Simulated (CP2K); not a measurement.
**GFN2-xTB run of C2H10Si2 (SMILES C[SiH2]C[SiH3])**

What is the energy change on altering one bond length of C2H10Si2 at GFN2-xTB? 

The results are computed with CP2K 2026.2.

### Step 1. The structure to begin with

The species is C2H10Si2 (14 atoms), meant as a singlet with charge 0. SMILES: `C[SiH2]C[SiH3]`. Geometry: a rough force-field guess. This is one conformer, not always the lowest.

Bond lengths: C1–Si2 1.819 Å, Si2–C3 1.860 Å, C3–Si4 1.832 Å, C1–H5 1.091 Å, C1–H6 1.113 Å, C1–H7 1.126 Å, Si2–H8 1.549 Å, Si2–H9 1.436 Å, C3–H10 1.095 Å, C3–H11 1.070 Å, Si4–H12 1.493 Å, Si4–H13 1.442 Å, Si4–H14 1.467 Å. Some angles: C1–Si2–C3 114.9°, Si2–C3–Si4 107.5°, C1–Si2–H8 110.5°, C1–Si2–H9 109.5°, C3–Si2–H8 109.4°, C3–Si2–H9 106.9°, Si2–C1–H5 111.7°, Si2–C1–H6 112.5°, Si2–C1–H7 113.3°, Si2–C3–H10 109.6°.

### Step 2. Energy and gradient at GFN2-xTB

Contents of gas.inp:

```
&GLOBAL
   PROJECT_NAME gas
   RUN_TYPE ENERGY_FORCE
   PRINT_LEVEL MEDIUM
&END GLOBAL
&FORCE_EVAL
   METHOD QS
   &DFT
      CHARGE 0
      MULTIPLICITY 1
      ! Quickstep
      &QS
         METHOD XTB
         EPS_DEFAULT 1.0E-10
         &XTB
            GFN_TYPE TBLITE
            &TBLITE
               METHOD GFN2
            &END TBLITE
            CHECK_ATOMIC_CHARGES F
         &END XTB
      &END QS
      &POISSON
         PERIODIC NONE
         POISSON_SOLVER ANALYTIC
      &END POISSON
      &SCF
         SCF_GUESS ATOMIC
         EPS_SCF 1.0E-06
         MAX_SCF 150
         ADDED_MOS 4
         &DIAGONALIZATION
            ALGORITHM STANDARD
         &END DIAGONALIZATION
         &MIXING
            METHOD DIRECT_P_MIXING
            ALPHA 0.4
         &END MIXING
         &SMEAR ON
            METHOD FERMI_DIRAC
            ELECTRONIC_TEMPERATURE [K] 300
         &END SMEAR
      &END SCF
      ! extra output
      &PRINT
         &MOMENTS
            PERIODIC F
            REFERENCE COM
            MAX_MOMENT 1
         &END MOMENTS
         &MO ON
            ENERGIES T
            OCCUPATION_NUMBERS T
            NDIGITS 6
            &EACH
               QS_SCF 0
            &END EACH
            ADD_LAST NUMERIC
         &END MO
         &HIRSHFELD OFF
         &END HIRSHFELD
      &END PRINT
   &END DFT
   &SUBSYS
      &CELL
         ABC [angstrom] 16.4 15.5 16.8
         PERIODIC NONE
      &END CELL
      &COORD
         C     -1.557800     0.675700     1.053100
         Si    -0.285400    -0.620400     0.947400
         C      1.261600    -0.127300     0.039100
         Si     0.838600     0.009700    -1.738200
         H     -2.399500     0.366100     1.675200
         H     -1.173600     1.611600     1.515900
         H     -1.975700     0.972600     0.050200
         H     -0.870300    -1.903600     0.306900
         H      0.113700    -1.008500     2.271100
         H      2.030700    -0.893100     0.182500
         H      1.672000     0.773300     0.445000
         H      2.050500     0.440800    -2.496000
         H     -0.192000     0.996500    -1.949300
         H      0.413500    -1.279500    -2.295400
      &END COORD
      &TOPOLOGY
         &CENTER_COORDINATES
         &END CENTER_COORDINATES
      &END TOPOLOGY
   &END SUBSYS
   ! extra output
   &PRINT
      &FORCES ON
      &END FORCES
   &END PRINT
&END FORCE_EVAL
```

Run with:

```
$ OMP_NUM_THREADS=1 cp2k.psmp -i gas.inp -o gas.out
```

Log:

```text
CP2K| version string:                                       CP2K version 2026.2
[...]
 GLOBAL| Method name                                                        CP2K
[...]
 GLOBAL| Run type                                                   ENERGY_FORCE
[...]
                             - Atoms:                                         14
[...]
                             - Spherical basis functions:                     36
[...]
 Number of electrons:                                                         26
[...]
  *** SCF run converged in    16 steps ***
[...]
  Fermi energy:                                                -0.20886875082815
[...]
 TB_DIPOLE| Moment [Debye]         -0.17312185       0.10834501       0.24410098
 TB_DIPOLE| Derivative [a.u.]       0.00000000       0.00000000       0.00000000
[...]
 ENERGY| Total FORCE_EVAL ( QS ) energy [hartree]            -12.810023450854311
 FORCES| Atomic forces [hartree/bohr]
 FORCES|   Atom     x               y               z               |f|
 FORCES|      1 -3.00626917E-02  4.28343169E-02 -8.39797840E-03   5.30006620E-02
 FORCES|      2  2.08763990E-03 -4.65307836E-02 -4.29002955E-03   4.67747412E-02
 FORCES|      3  1.16909024E-02 -1.15663208E-02  1.24880486E-02   2.06496570E-02
 FORCES|      4  1.26201490E-02  1.25103448E-03 -3.57813180E-02   3.79622966E-02
 FORCES|      5  1.85697679E-03  8.10471832E-05 -3.44973362E-03   3.91862138E-03
 FORCES|      6 -3.59184415E-03 -1.11546565E-02 -6.47874463E-03   1.33903636E-02
 FORCES|      7  7.52945391E-03 -6.14571750E-03  1.90448925E-02   2.13815446E-02
 FORCES|      8  6.38478967E-03  1.67529910E-02  7.11377143E-03   1.92881827E-02
 FORCES|      9  2.89453623E-03 -3.77474550E-03  1.48457043E-02   1.55891622E-02
 FORCES|     10 -2.68263003E-03  1.32934252E-03 -1.66473944E-04   2.99856115E-03
 FORCES|     11  3.97344105E-03  1.15946023E-02  2.81527135E-03   1.25757222E-02
 FORCES|     12 -6.03648244E-03 -1.78473403E-03  2.81507139E-03   6.89557994E-03
 FORCES|     13 -6.46367535E-03  5.97294367E-03 -1.82593925E-03   8.98828177E-03
[...]
```

Wall time 0.48 s (1 thread of Arm Neoverse N1, shared host); peak memory 0.14 GiB.

### Step 3. The distorted shape, same level

Contents of molecule.inp:

```
&GLOBAL
    PROJECT_NAME molecule
    RUN_TYPE ENERGY_FORCE
    PRINT_LEVEL MEDIUM
&END GLOBAL
&FORCE_EVAL
    METHOD QUICKSTEP
    &DFT
        &QS
            METHOD XTB
            EPS_DEFAULT 1.0E-10
            &XTB
                GFN_TYPE TBLITE
                &TBLITE
                    METHOD GFN2
                &END TBLITE
                CHECK_ATOMIC_CHARGES F
            &END XTB
        &END QS
        &POISSON
            PERIODIC NONE
            POISSON_SOLVER ANALYTIC
        &END POISSON
        &SCF
            SCF_GUESS ATOMIC
            EPS_SCF 1.0E-06
            MAX_SCF 150
            ADDED_MOS 4
            &DIAGONALIZATION
                ALGORITHM STANDARD
            &END DIAGONALIZATION
            &MIXING
                METHOD DIRECT_P_MIXING
                ALPHA 0.4
            &END MIXING
            &SMEAR ON
                METHOD FERMI_DIRAC
                ELECTRONIC_TEMPERATURE [K] 300
            &END SMEAR
        &END SCF
        &PRINT
            &MOMENTS
                PERIODIC F
                REFERENCE COM
                MAX_MOMENT 1
            &END MOMENTS
            &MO ON
                ENERGIES T
                OCCUPATION_NUMBERS T
                NDIGITS 6
                &EACH
                    QS_SCF 0
                &END EACH
                ADD_LAST NUMERIC
            &END MO
            &HIRSHFELD OFF
            &END HIRSHFELD
        &END PRINT
    &END DFT
    &SUBSYS
        &CELL
            ABC 16.6 15.6 16.8
            PERIODIC NONE
        &END CELL
        &COORD
            C     -1.685047     0.805317     1.063671
            Si    -0.285400    -0.620400     0.947400
            C      1.261600    -0.127300     0.039100
            Si     0.838600     0.009700    -1.738200
            H     -2.526747     0.495717     1.685771
            H     -1.300847     1.741217     1.526471
            H     -2.102947     1.102217     0.060771
            H     -0.870300    -1.903600     0.306900
            H      0.113700    -1.008500     2.271100
            H      2.030700    -0.893100     0.182500
            H      1.672000     0.773300     0.445000
            H      2.050500     0.440800    -2.496000
            H     -0.192000     0.996500    -1.949300
            H      0.413500    -1.279500    -2.295400
        &END COORD
        &TOPOLOGY
            &CENTER_COORDINATES
            &END CENTER_COORDINATES
        &END TOPOLOGY
    &END SUBSYS
    &PRINT
        &FORCES ON
        &END FORCES
    &END PRINT
&END FORCE_EVAL
```

Run with:

```
$ OMP_NUM_THREADS=1 cp2k.psmp -i molecule.inp > molecule.out 2>&1
```

Log:

```text
CP2K| version string:                                       CP2K version 2026.2
[...]
 GLOBAL| Method name                                                        CP2K
[...]
 GLOBAL| Run type                                                   ENERGY_FORCE
[...]
                             - Atoms:                                         14
[...]
                             - Spherical basis functions:                     36
[...]
 Number of electrons:                                                         26
[...]
  *** SCF run converged in    17 steps ***
[...]
  Fermi energy:                                                -0.21278861091436
[...]
 TB_DIPOLE| Moment [Debye]         -0.01485928      -0.05417918       0.23693392
 TB_DIPOLE| Derivative [a.u.]       0.00000000       0.00000000       0.00000000
[...]
 ENERGY| Total FORCE_EVAL ( QS ) energy [hartree]            -12.808083480109024
 FORCES| Atomic forces [hartree/bohr]
 FORCES|   Atom     x               y               z               |f|
 FORCES|      1  1.07722305E-02  1.56251796E-03 -1.12438632E-02   1.56495007E-02
 FORCES|      2 -4.31990338E-02 -1.00558336E-03 -2.36574781E-04   4.32113838E-02
 FORCES|      3  1.04763308E-02 -1.04467967E-02  1.27918080E-02   1.95581037E-02
 FORCES|      4  1.20536655E-02  2.12409152E-03 -3.64564629E-02   3.84561608E-02
 FORCES|      5  4.38900896E-03 -2.83488370E-03 -3.56314564E-03   6.32423688E-03
 FORCES|      6 -8.51987625E-04 -1.37320165E-02 -6.73367821E-03   1.53178517E-02
 FORCES|      7  1.00719039E-02 -8.80506847E-03  1.85495749E-02   2.28704877E-02
 FORCES|      8  5.62658323E-03  1.80498064E-02  7.10055569E-03   2.01958372E-02
 FORCES|      9  1.41319839E-03 -2.11291450E-03  1.44261329E-02   1.46483736E-02
 FORCES|     10 -2.52768858E-03  9.82286919E-04  4.94363777E-05   2.71229444E-03
 FORCES|     11  3.98780428E-03  1.16166510E-02  2.78582953E-03   1.25940466E-02
 FORCES|     12 -5.87724561E-03 -1.97164110E-03  2.74506659E-03   6.77973268E-03
 FORCES|     13 -6.24892791E-03  5.60300271E-03 -1.49372076E-03   8.52490124E-03
[...]
```

It took 0.49 s on 1 thread of Arm Neoverse N1, shared host; peak memory 0.14 GiB.

### Step 4. What came out

At GFN2-xTB:

| quantity | value |
| --- | --- |
| first shape: total energy | -12.81002 Eh |
| first shape: dipole moment (from atomic charges alone) | 0.32 D |
| first shape: HOMO energy | -10.57 eV |
| first shape: LUMO energy | -4.79 eV |
| first shape: HOMO–LUMO gap | 5.79 eV |
| first shape: largest force on an atom | 2.725 eV/Å |
| distorted shape: total energy | -12.80808 Eh |
| distorted shape: dipole moment (from atomic charges alone) | 0.24 D |
| distorted shape: HOMO energy | -10.61 eV |
| distorted shape: LUMO energy | -4.89 eV |
| distorted shape: HOMO–LUMO gap | 5.72 eV |
| distorted shape: largest force on an atom | 2.222 eV/Å |
| energy change with the C1–Si2 bond stretched from 1.819 to 2.001 Å | 0.053 eV |

With the C1–Si2 bond stretched from 1.819 to 2.001 Å the energy rises by 0.05 eV (1.2 kcal/mol). The first shape isn't relaxed at this level, so the change isn't measured from a minimum. The largest force (first shape) is 2.73 eV/Å: the shape isn't a stationary point for this species at this level. The dipole (first shape) comes from point charges on the atoms alone, without atomic dipoles, so it is partial. The dipole (distorted shape) comes from point charges on the atoms alone, without atomic dipoles, so it is partial.
